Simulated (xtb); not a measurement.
**Be2H4O2 ((HBe-mu-OH)2): GFN2-xTB**

What is the vertical singlet–triplet gap of Be2H4O2 ((HBe-mu-OH)2) at GFN2-xTB? 

The calculation is run with xtb 6.7.1.

12 further runs of the same task are left out: 12 set aside as unsound or not needed.

### Step 1. The structure to begin with

Be2H4O2: 8 atoms, total charge 0, spin state singlet. Geometry: a GFN2-xTB relaxation, a rough one for these elements and not checked as a minimum.

Bond lengths: Be1–O3 1.579 Å, O3–Be4 1.582 Å, Be1–O6 1.581 Å, Be4–O6 1.578 Å, Be1–H2 1.286 Å, Be4–H5 1.286 Å, O3–H7 0.950 Å, O6–H8 0.950 Å. Some angles: Be1–O3–Be4 88.3°, O3–Be1–O6 91.7°, O3–Be4–O6 91.6°, Be1–O6–Be4 88.4°, Be1–O3–H7 135.9°, Be4–O3–H7 135.7°, H2–Be1–O3 134.3°, H2–Be1–O6 134.1°, O3–Be4–H5 134.1°, H5–Be4–O6 134.3°.

### Step 2. Energy and gradient at GFN2-xTB

The input, coord:

```
$coord
     -1.488442782061      0.918576971919      1.125747646962  be
     -3.240861406472      1.960742032389      2.448858290380  h
     -1.092337289079      0.431783522216     -1.790798962002  o
      1.488726240980     -0.920712362440     -1.125313009953  be
      3.207734507507     -2.023537631511     -2.442527707863  h
      1.108607831012     -0.401151061736      1.787019509752  o
     -2.015865343445      0.771064950631     -3.292072984449  h
      2.032457138819     -0.736747524208      3.289068319911  h
$end
```

Started as:

```bash
$ xtb coord --json --grad --gfn2 | tee xtb.out
```

Log:

```text
* xtb version 6.7.1
[...]
          :  # basis functions                  20          :
[...]
          :  # electrons                        20          :
[...]
          :  Hamiltonian                  GFN2-xTB          :
[...]
          :  net charge                          0          :
          :  unpaired electrons                  0          :
[...]
   *** convergence criteria satisfied after 17 iterations ***
[...]
         ::                     SUMMARY                     ::
         :::::::::::::::::::::::::::::::::::::::::::::::::::::
         :: total energy             -11.718366759502 Eh    ::
         :: gradient norm              0.000594894575 Eh/a0 ::
         :: HOMO-LUMO gap              7.168327147020 eV    ::
         ::.................................................::
         :: SCC energy               -11.793729441500 Eh    ::
         :: -> isotropic ES           -0.033119723619 Eh    ::
         :: -> anisotropic ES          0.009963422605 Eh    ::
         :: -> anisotropic XC         -0.014876294511 Eh    ::
         :: -> dispersion             -0.003091455370 Eh    ::
         :: repulsion energy           0.075362681999 Eh    ::
         :: add. restraining           0.000000000000 Eh    ::
         :: total charge               0.000000000000 e     ::
         :::::::::::::::::::::::::::::::::::::::::::::::::::::
[...]
        10        2.0000           -0.4051754             -11.0254 (HOMO)
        11                         -0.1417442              -3.8571 (LUMO)
[...]
     #   Z          covCN         q      C6AA      α(0)
     1   4 be       3.224     0.591    12.869     8.281
     2   1 h        0.885    -0.243    14.807     6.023
     3   8 o        2.261    -0.615    25.451     6.814
     4   4 be       3.224     0.591    12.869     8.282
     5   1 h        0.885    -0.243    14.797     6.021
     6   8 o        2.261    -0.615    25.447     6.813
     7   1 h        0.806     0.267     0.830     1.431
     8   1 h        0.806     0.267     0.830     1.431
[...]
     #   Z sym  total        # sym  WBO       # sym  WBO       # sym  WBO
 ---------------------------------------------------------------------------
     1   4 be   2.083 --     2 h    0.916     3 o    0.554     6 o    0.550
     2   1 h    0.941 --     1 be   0.916
     3   8 o    2.071 --     7 h    0.916     1 be   0.554     4 be   0.550
     4   4 be   2.083 --     5 h    0.916     6 o    0.554     3 o    0.550
     5   1 h    0.941 --     4 be   0.916
     6   8 o    2.071 --     8 h    0.916     4 be   0.554     1 be   0.550
     7   1 h    0.929 --     3 o    0.916
     8   1 h    0.929 --     6 o    0.916
 ---------------------------------------------------------------------------
[...]
molecular dipole:
                 x           y           z       tot (Debye)
 q only:        0.003       0.004       0.000
   full:        0.013       0.022      -0.001       0.065
molecular quadrupole (traceless):
[...]
          | TOTAL ENERGY              -11.718366759502 Eh   |
          | GRADIENT NORM               0.000594894575 Eh/α |
          | HOMO-LUMO GAP               7.168327147020 eV   |
           -------------------------------------------------
[...]
```

Standard error:

```text
normal termination of xtb
```

Run time: 0.039 s. Hardware: 1 thread of AMD EPYC 9R14 (Zen 4), shared host.

### Step 3. The triplet at the same level

The input, struc.xyz:

```xyz
8
(HBe-mu-OH)2
Be    -0.78765000     0.48609000     0.59572000
H     -1.71499000     1.03758000     1.29588000
O     -0.57804000     0.22849000    -0.94765000
Be     0.78780000    -0.48722000    -0.59549000
H      1.69746000    -1.07081000    -1.29253000
O      0.58665000    -0.21228000     0.94565000
H     -1.06675000     0.40803000    -1.74209000
H      1.07553000    -0.38987000     1.74050000
```

Started as:

```bash
$ xtb struc.xyz --grad -c 0 --uhf 2 --gfn 2 --json | tee xtb.out
```

Log, shortened:

```text
* xtb version 6.7.1
[...]
          :  # basis functions                  20          :
[...]
          :  # electrons                        20          :
[...]
          :  Hamiltonian                  GFN2-xTB          :
[...]
          :  net charge                          0          :
          :  unpaired electrons                  2          :
[...]
   *** convergence criteria satisfied after 24 iterations ***
[...]
         ::                     SUMMARY                     ::
         :::::::::::::::::::::::::::::::::::::::::::::::::::::
         :: total energy             -11.440343493150 Eh    ::
         :: gradient norm              0.030064232015 Eh/a0 ::
         :: HOMO-LUMO gap              1.050601067617 eV    ::
         ::.................................................::
         :: SCC energy               -11.515706175151 Eh    ::
         :: -> isotropic ES           -0.050331033734 Eh    ::
         :: -> anisotropic ES         -0.000439688199 Eh    ::
         :: -> anisotropic XC         -0.024773216457 Eh    ::
         :: -> dispersion             -0.002671964366 Eh    ::
         :: repulsion energy           0.075362682001 Eh    ::
         :: add. restraining           0.000000000000 Eh    ::
         :: total charge               0.000000000000 e     ::
         :::::::::::::::::::::::::::::::::::::::::::::::::::::
[...]
        11        1.0000           -0.0926831              -2.5220 (HOMO)
        12                         -0.0540743              -1.4714 (LUMO)
[...]
molecular dipole:
                 x           y           z       tot (Debye)
 q only:       -0.001      -0.003       0.001
   full:       -0.011      -0.021       0.003       0.060
molecular quadrupole (traceless):
[...]
          | TOTAL ENERGY              -11.440343493150 Eh   |
          | GRADIENT NORM               0.030064232015 Eh/α |
          | HOMO-LUMO GAP               1.050601067617 eV   |
           -------------------------------------------------
[...]
```

Standard error:

```text
normal termination of xtb
```

Wall time 0.039 s (1 thread of AMD EPYC 9R14 (Zen 4), shared host).

### Step 4. Results

At GFN2-xTB:

| quantity | value |
| --- | --- |
| singlet: total energy | -11.71837 Eh |
| singlet: dipole moment | 0.07 D |
| singlet: HOMO energy | -11.03 eV |
| singlet: LUMO energy | -3.86 eV |
| singlet: HOMO–LUMO gap | 7.17 eV |
| singlet: dispersion energy | -8.12 kJ/mol |
| singlet: largest force on an atom | 0.020 eV/Å |
| singlet: mean polarisability (D4 model) | 45.1 bohr³ |
| triplet: total energy | -11.44034 Eh |
| triplet: dipole moment | 0.06 D |
| triplet: HOMO energy (partly filled) | -2.52 eV |
| triplet: LUMO energy | -1.47 eV |
| triplet: dispersion energy | -7.02 kJ/mol |
| triplet: largest force on an atom | 0.970 eV/Å |
| triplet: mean polarisability (D4 model) | 42.3 bohr³ |
| vertical energy of the triplet above the singlet | 7.565 eV |

In words: The method runs without spin polarisation, so open shells lack the exchange term that lowers high spin: such gaps come out too high and can have the wrong sign. At this shape the triplet lies 7.57 eV (174 kcal/mol) above the singlet. Mulliken charges (triplet) run from -0.64 on O3 to +0.55 on Be1.
